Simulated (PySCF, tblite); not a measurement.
# C₅H₈GeOS: geometry, infrared bands and NMR shifts

Aim: predict the infrared bands and NMR shifts of C₅H₈GeOS (`C#C/C(=C\SC)[O][GeH3]`).

The runs use tblite 0.8.0 and PySCF 2.14.0, with density-fitted response routines of our own; the level of theory stands in each step. All values are computed, except where a source is named. Atoms are numbered from 0 throughout.

### Step 1. The molecule as given

16 atoms, charge 0, multiplicity 1; geometry from: force field or distance geometry start.

Bonds of the start (Å): C0–C1 1.17, C1–C2 1.45, C2–C3 1.31, C3–S4 1.79, S4–C5 1.81, C2–O6 1.39, O6–Ge7 1.81, C0–H8 1.06, C3–H9 1.09, C5–H10 1.12, C5–H11 1.12, C5–H12 1.08, Ge7–H13 1.56, Ge7–H14 1.56, Ge7–H15 1.53.

### Step 2. Geometry optimisation with GFN2-xTB

The job: settings as JSON, then the geometry in Å.

```
{"job": {"kind": "relax", "xc": "GFN2-xTB", "basis": "xTB"}, "charge": 0, "multiplicity": 1}
C     -0.468600     0.790000    -1.313300
C     -0.019100     0.303500    -0.346800
C      0.553100    -0.285200     0.847400
C     -0.215100    -0.445100     1.898100
S     -1.941900     0.000900     1.985800
C     -2.890900    -0.498200     0.529700
O      1.889500    -0.661800     0.864100
Ge     3.049100     0.352300    -0.083100
H     -0.896800     1.228900    -2.180700
H      0.232700    -0.893700     2.783900
H     -3.838300    -1.028900     0.797900
H     -3.241000     0.444100     0.026400
H     -2.327400    -1.125600    -0.148200
H      4.005600    -0.650000    -0.802200
H      2.334000     1.163200    -1.206200
H      3.767700     1.314300     0.870800
```

Launch:

```
$ OMP_NUM_THREADS=1 python probes_run.py task.json out
```

The driver reads the jobs from task.json and runs them one after another.

Output:

```text
step      E/eV     max force
  0    -650.72752    4.315
  1    -650.47807    9.170
  2    -650.93195    1.059
  3    -650.97884    0.739
  4    -651.02430    1.084
  5    -651.07086    0.405
  6    -651.08356    0.336
  7    -651.10576    0.343
  8    -651.11885    0.305
  9    -651.13727    0.296
 10    -651.14707    0.270
 11    -651.15691    0.294
 12    -651.16888    0.345
 13    -651.18682    0.564
 14    -651.20825    0.615
 15    -651.22778    0.449
 16    -651.24154    0.225
 17    -651.24891    0.197
 18    -651.25445    0.215
 19    -651.25924    0.204
 20    -651.26242    0.140
 21    -651.26511    0.113
 22    -651.26799    0.133
 23    -651.27067    0.131
 24    -651.27269    0.109
 25    -651.27413    0.082
 26    -651.27526    0.076
 27    -651.27624    0.076
 28    -651.27711    0.073
 29    -651.27790    0.072
 30    -651.27868    0.064
 31    -651.27935    0.061
 32    -651.27984    0.055
 33    -651.28024    0.059
 34    -651.28071    0.063
 35    -651.28137    0.074
 36    -651.28217    0.077
 37    -651.28290    0.067
 38    -651.28347    0.052
 39    -651.28407    0.060
 40    -651.28484    0.074
 41    -651.28575    0.083
 42    -651.28655    0.066
 43    -651.28713    0.072
 44    -651.28763    0.065
 45    -651.28823    0.068
 46    -651.28891    0.062
 47    -651.28948    0.063
 48    -651.28993    0.056
 49    -651.29039    0.059
 50    -651.29104    0.080
 51    -651.29185    0.080
 52    -651.29257    0.067
 53    -651.29311    0.055
 54    -651.29368    0.079
 55    -651.29452    0.093
 56    -651.29552    0.109
 57    -651.29587    0.134
 58    -651.29679    0.046
 59    -651.29708    0.049
 60    -651.29761    0.056
 61    -651.29808    0.062
 62    -651.29868    0.059
 63    -651.29908    0.044
 64    -651.29951    0.050
 65    -651.30010    0.066
 66    -651.30106    0.088
 67    -651.30198    0.065
 68    -651.30247    0.040
 69    -651.30269    0.035
 70    -651.30293    0.034
 71    -651.30336    0.063
 72    -651.30405    0.088
 73    -651.30477    0.064
 74    -651.30532    0.061
 75    -651.30561    0.053
 76    -651.30591    0.040
 77    -651.30624    0.060
 78    -651.30670    0.064
 79    -651.30711    0.061
 80    -651.30752    0.065
 81    -651.30792    0.059
 82    -651.30830    0.060
 83    -651.30864    0.058
 84    -651.30889    0.036
 85    -651.30907    0.031
 86    -651.30923    0.028
 87    -651.30939    0.041
 88    -651.30958    0.042
 89    -651.30985    0.045
 90    -651.31016    0.040
 91    -651.31044    0.046
 92    -651.31074    0.048
 93    -651.31106    0.040
 94    -651.31136    0.037
 95    -651.31162    0.034
 96    -651.31190    0.043
 97    -651.31230    0.057
 98    -651.31289    0.058
 99    -651.31357    0.051
100    -651.31415    0.060
101    -651.31456    0.059
102    -651.31495    0.054
103    -651.31538    0.082
104    -651.31609    0.064
105    -651.31712    0.062
106    -651.31759    0.054
107    -651.31788    0.062
108    -651.31811    0.153
109    -651.31853    0.058
110    -651.31877    0.075
111    -651.31899    0.044
112    -651.31918    0.037
113    -651.31931    0.033
114    -651.31965    0.033
115    -651.31987    0.037
116    -651.32022    0.047
117    -651.32062    0.055
118    -651.32106    0.056
119    -651.32144    0.061
120    -651.32192    0.064
121    -651.32264    0.075
122    -651.32333    0.128
123    -651.32499    0.152
124    -651.32697    0.099
125    -651.32972    0.095
126    -651.32582    0.282
127    -651.33097    0.061
128    -651.33141    0.044
129    -651.33204    0.056
130    -651.33225    0.030
131    -651.33250    0.028
132    -651.33278    0.026
133    -651.33299    0.030
134    -651.33313    0.035
135    -651.33333    0.036
136    -651.33359    0.038
137    -651.33397    0.045
138    -651.33455    0.045
139    -651.33514    0.063
140    -651.33565    0.098
141    -651.33647    0.076
142    -651.33720    0.049
143    -651.33815    0.067
144    -651.33918    0.049
145    -651.33990    0.067
146    -651.34034    0.049
147    -651.34061    0.042
148    -651.34084    0.045
149    -651.34105    0.036
150    -651.34121    0.023
151    -651.34131    0.019
152    -651.34138    0.021
153    -651.34144    0.018
154    -651.34150    0.015
155    -651.34155    0.014
156    -651.34158    0.014
157    -651.34161    0.016
158    -651.34165    0.014
159    -651.34170    0.016
160    -651.34175    0.016
161    -651.34179    0.014
162    -651.34182    0.013
163    -651.34185    0.016
164    -651.34190    0.017
165    -651.34194    0.018
166    -651.34198    0.017
167    -651.34201    0.017
168    -651.34203    0.017
169    -651.34209    0.021
170    -651.34218    0.024
171    -651.34232    0.032
172    -651.34250    0.032
173    -651.34267    0.027
174    -651.34275    0.026
175    -651.34281    0.026
176    -651.34286    0.018
177    -651.34293    0.012
178    -651.34296    0.012
179    -651.34301    0.015
180    -651.34305    0.013
181    -651.34309    0.013
182    -651.34313    0.014
183    -651.34315    0.013
184    -651.34317    0.009
```

The steps of the relaxation: (not every step is listed) (the energy doesn't fall at every step)

| step | energy from step 0 (eV) | largest force (eV/Å) |
| --- | --- | --- |
| 0 | 0.0000 | 4.3153 |
| 1 | 0.2495 | 9.1699 |
| 2 | -0.2044 | 1.0587 |
| 3 | -0.2513 | 0.7391 |
| 4 | -0.2968 | 1.0835 |
| 5 | -0.3433 | 0.4053 |
| 6 | -0.3560 | 0.3365 |
| 7 | -0.3782 | 0.3426 |
| 8 | -0.3913 | 0.3046 |
| 25 | -0.5466 | 0.0819 |
| 42 | -0.5590 | 0.0658 |
| 59 | -0.5696 | 0.0489 |
| 76 | -0.5784 | 0.0403 |
| 93 | -0.5835 | 0.0398 |
| 110 | -0.5912 | 0.0751 |
| 127 | -0.6034 | 0.0608 |
| 144 | -0.6117 | 0.0495 |
| 161 | -0.6143 | 0.0138 |
| 178 | -0.6154 | 0.0118 |
| 179 | -0.6155 | 0.0145 |
| 180 | -0.6155 | 0.0132 |
| 181 | -0.6156 | 0.0131 |
| 182 | -0.6156 | 0.0145 |
| 183 | -0.6156 | 0.0128 |
| 184 | -0.6156 | 0.0088 |

Distances of close pairs at the start and the end, largest changes first:

| bond | before (Å) | after (Å) | change (Å) |
| --- | --- | --- | --- |
| Ge7–H13 | 1.561 | 1.488 | -0.073 |
| Ge7–H14 | 1.559 | 1.500 | -0.059 |
| O6–Ge7 | 1.808 | 1.757 | -0.051 |
| C3–S4 | 1.786 | 1.740 | -0.046 |
| C5–H11 | 1.124 | 1.085 | -0.039 |
| C1–C2 | 1.449 | 1.412 | -0.038 |
| C5–H10 | 1.119 | 1.086 | -0.033 |
| Ge7–H15 | 1.534 | 1.501 | -0.033 |

The end geometry stands in the next job.

### Step 3. Harmonic vibrations with GFN2-xTB

The job: settings as JSON, then the geometry in Å.

```
{"job": {"kind": "ir", "xc": "GFN2-xTB", "basis": "xTB"}, "charge": 0, "multiplicity": 1}
C     -0.388290     0.862956    -1.416607
C     -0.119410     0.283310    -0.395751
C      0.417014    -0.366358     0.736836
C     -0.257539    -1.021935     1.693127
S     -1.956102    -1.308072     1.937073
C     -2.811808    -0.264881     0.724249
O      1.788308    -0.328938     0.869772
Ge     2.949062     0.487826    -0.165785
H     -0.717912     1.350934    -2.285679
H      0.315293    -1.487256     2.480919
H     -3.867853    -0.343462     0.964142
H     -2.477039     0.761600     0.828934
H     -2.626183    -0.630315    -0.279893
H      4.190293     0.141185     0.577579
H      2.897365    -0.087369    -1.550565
H      2.657201     1.959722    -0.194795
```

Output:

```text
mode    cm-1     km/mol
  1      23.8      2.81
  2      35.3      0.25
  3      84.3      0.48
  4     129.4      0.08
  5     138.3      0.62
  6     183.2      1.18
  7     203.4      1.11
  8     223.1      2.79
  9     227.5     11.02
 10     241.3      2.39
 11     330.8      7.97
 12     493.6      3.07
 13     519.0     21.19
 14     567.7     82.00
 15     585.2    113.14
 16     620.3     78.52
 17     638.5     33.98
 18     694.4     18.30
 19     712.9      9.81
 20     745.5    224.46
 21     761.4    174.50
 22     793.4    159.03
 23     799.6     13.29
 24     823.2    145.90
 25     927.5    125.56
 26     938.4      1.36
 27     950.7     32.95
 28    1130.2    334.63
 29    1276.4     60.36
 30    1314.3      0.65
 31    1441.3      7.07
 32    1444.5      8.26
 33    1616.9      3.31
 34    1950.3     91.69
 35    2009.1    513.88
 36    2104.2    355.89
 37    2218.0     33.18
 38    3044.3      1.98
 39    3053.1      6.77
 40    3056.4      2.98
 41    3094.2      3.04
 42    3383.7     11.96
```

The strongest bands and the atoms that carry them (share of the mass-weighted mode):

| cm⁻¹ | km/mol | atoms |
| --- | --- | --- |
| 746 | 224.5 | H13 17 %, H15 15 %, C5 15 %, H14 14 % |
| 761 | 174.5 | H13 26 %, C3 14 %, S4 13 %, H15 10 % |
| 793 | 159.0 | H13 59 %, H15 20 %, H14 19 % |
| 823 | 145.9 | H14 48 %, H15 47 % |
| 928 | 125.6 | C3 30 %, O6 20 %, H9 17 %, C2 10 % |
| 1130 | 334.6 | C2 38 %, H9 33 %, O6 22 % |
| 2009 | 513.9 | H14 52 %, H15 46 % |
| 2104 | 355.9 | H13 91 % |

### Step 4. Nuclear shieldings: PBE0/pcSseg-1

Same as in step 3 but for these lines:

```diff
@@ -1,2 +1,2 @@
-{"job": {"kind": "ir", "xc": "GFN2-xTB", "basis": "xTB"}, "charge": 0, "multiplicity": 1}
+{"job": {"kind": "nmr", "xc": "PBE0", "basis": "pcSseg-1"}, "charge": 0, "multiplicity": 1}
 C     -0.388290     0.862956    -1.416607
```

Method: GIAO PBE0/pcSseg-1 NMR shielding, non-relativistic, gas phase.

Output:

```text
coarse grid: 64592 points
cycle   1  E = -2744.5463283492  dE =  4.851e-01  |g| = 1.086e+00  |ddm| = 4.069e+00
cycle   2  E = -2744.3693761222  dE =  1.770e-01  |g| = 1.436e+00  |ddm| = 1.810e+00
cycle   3  E = -2744.6544952619  dE = -2.851e-01  |g| = 3.258e-01  |ddm| = 1.369e+00
cycle   4  E = -2744.6733874623  dE = -1.889e-02  |g| = 8.310e-02  |ddm| = 3.304e-01
cycle   5  E = -2744.6741116897  dE = -7.242e-04  |g| = 4.525e-02  |ddm| = 9.013e-02
cycle   6  E = -2744.6746087652  dE = -4.971e-04  |g| = 9.754e-03  |ddm| = 4.051e-02
cycle   7  E = -2744.6746234452  dE = -1.468e-05  |g| = 4.374e-03  |ddm| = 1.055e-02
cycle   8  E = -2744.6746285221  dE = -5.077e-06  |g| = 1.065e-03  |ddm| = 5.024e-03
final grid: 135008 points
cycle   9  E = -2744.6746228458  dE =  7.949e-07  |g| = 2.013e-03  |ddm| = 3.706e-03
cycle  10  E = -2744.6746190522  dE =  3.794e-06  |g| = 4.219e-03  |ddm| = 5.622e-03
cycle  11  E = -2744.6746239517  dE = -4.900e-06  |g| = 3.640e-04  |ddm| = 3.708e-03
cycle  12  E = -2744.6746239811  dE = -2.937e-08  |g| = 6.103e-05  |ddm| = 3.208e-04
cycle  13  E = -2744.6746239820  dE = -8.713e-10  |g| = 1.470e-05  |ddm| = 6.199e-05
converged SCF energy = -2744.6746239820

GIAO shielding tensors (ppm)
atom      isotropic    diamagn.    paramagn.     s11        s22        s33       span
  0 C       91.626     260.978    -169.352     26.622     56.849    191.406    164.783
  1 C      101.547     262.905    -161.358      3.480     11.387    289.775    286.295
  2 C       50.598     248.274    -197.676    -35.451     83.009    104.235    139.686
  3 C       60.930     258.143    -197.213    -34.688     73.487    143.990    178.678
  4 S      525.827    1054.089    -528.263    391.329    480.728    705.424    314.094
  5 C      166.751     251.415     -84.664    160.094    163.387    176.772     16.678
  6 O      247.197     404.524    -157.327    181.463    265.780    294.348    112.885
  7 Ge    1425.933    2755.206   -1329.273   1313.967   1345.906   1617.926    303.959
  8 H       28.565      34.710      -6.145     24.518     25.699     35.479     10.961
  9 H       25.634      30.809      -5.175     21.778     25.446     29.677      7.899
 10 H       29.847      27.787       2.061     24.890     27.022     37.630     12.739
 11 H       28.724      30.788      -2.065     24.266     27.737     34.168      9.903
 12 H       28.360      30.993      -2.633     23.306     27.594     34.181     10.875
 13 H       27.130      28.030      -0.900     20.044     22.738     38.609     18.565
 14 H       26.666      28.403      -1.737     19.946     23.016     37.035     17.089
 15 H       26.665      28.328      -1.663     19.914     23.050     37.032     17.118
```

Run time: 74 s. Hardware: 1 thread of Arm Neoverse N1, shared host; peak memory 0.94 GiB.

The references, computed at this level on geometries of the same kind, shield at (ppm): ¹H TMS 31.72, ¹³C TMS 186.9, ¹⁷O H2O 336.1, ³³S CS2 504, ⁷³Ge GeMe4 1331. Their shielding less the atom's gives the shift. The references are single molecules in the gas phase, so shifts against H2O, NH3, PH3, H3PO4 or CFCl3 are not on the usual liquid scales and can be off by tens of ppm. Atoms listed in one row are averaged.

| atoms | environment | σ (ppm) | δ (ppm) |
| --- | --- | --- | --- |
| C2 | alkene carbon bearing oxygen | 50.6 | 136.3 |
| C3 | β carbon of an enol-ether or enamine type C=C | 60.9 | 126.0 |
| C0 | terminal alkyne carbon | 91.6 | 95.3 |
| C1 | alkyne carbon | 101.5 | 85.4 |
| C5 | methyl carbon bonded to S | 166.8 | 20.2 |
| H9 | hydrogen on a β carbon of an enol-ether or enamine type C=C | 25.63 | 6.08 |
| H13, H14, H15 | hydrogen on a germanium bonded to O | 26.82 | 4.90 |
| H8 | hydrogen on a terminal alkyne carbon | 28.57 | 3.15 |
| H10, H11, H12 | hydrogen on a methyl carbon bonded to S | 28.98 | 2.74 |
| S4 | sulfide sulfur | 526 | -22 |
| O6 | oxygen bonded to C, Ge | 247.2 | 88.9 |
| Ge7 | germanium bonded to O, 3 H | 1426 | -95 |

The run also stored atomic charges by several schemes (e):

| atoms | Mulliken | IAO | Hirshfeld | ESP fit |
| --- | --- | --- | --- | --- |
| C0 | -0.24 | -0.23 | -0.09 | -0.51 |
| C1 | 0.10 | -0.06 | -0.04 | 0.12 |
| C2 | 0.24 | 0.14 | 0.05 | 0.36 |
| C3 | -0.27 | -0.31 | -0.09 | -0.41 |
| S4 | 0.06 | 0.19 | 0.03 | -0.08 |
| C5 | -0.40 | -0.51 | -0.12 | -0.37 |
| O6 | -0.71 | -0.57 | -0.22 | -0.46 |
| Ge7 | 0.54 | 0.74 | 0.39 | 0.46 |

Mayer bond orders: C0–C1 2.47, C1–C2 1.01, C2–C3 1.74, C3–S4 1.10, S4–C5 1.00, C2–O6 0.94, O6–Ge7 0.76.

### Step 5. What came out

```
                                                              quantity                               value
                             strongest single infrared mode (GFN2-xTB)               2009 cm⁻¹, 514 km/mol
                                          zero-point energy (GFN2-xTB)                       65.1 kcal/mol
                                ¹³C shifts against TMS (PBE0/pcSseg-1)  136.3, 126.0, 95.3, 85.4, 20.2 ppm
¹H shifts against TMS (PBE0/pcSseg-1, means over atoms taken as alike)          6.08, 4.90, 3.15, 2.74 ppm
                                ³³S shifts against CS2 (PBE0/pcSseg-1)                             -22 ppm
                                ¹⁷O shifts against H2O (PBE0/pcSseg-1)                            88.9 ppm
                             ⁷³Ge shifts against GeMe4 (PBE0/pcSseg-1)                             -95 ppm
```

**Reading.** Relaxing lowered the energy by 0.616 eV in 184 steps; the close pair that moved most is Ge7–H13, from 1.561 to 1.488 Å. No mode is imaginary among the 42: a minimum at this level. The strongest single mode, at 2009 cm⁻¹, moves mainly H14 and H15. GFN2-xTB is a fitted tight-binding method: band positions and strengths are rough. Its intensities can rank the bands wrongly. The most deshielded carbon is C2 (alkene carbon bearing oxygen), at 136.3 ppm: an sp2 carbon further deshielded by the attached heteroatom. The most deshielded hydrogen is H9 (hydrogen on a β carbon of an enol-ether or enamine type C=C), at 6.08 ppm: attached to an sp2 carbon and in the plane of the double bond. Spin-orbit coupling is left out, which matters for shieldings and couplings at and beside the heavy atoms.
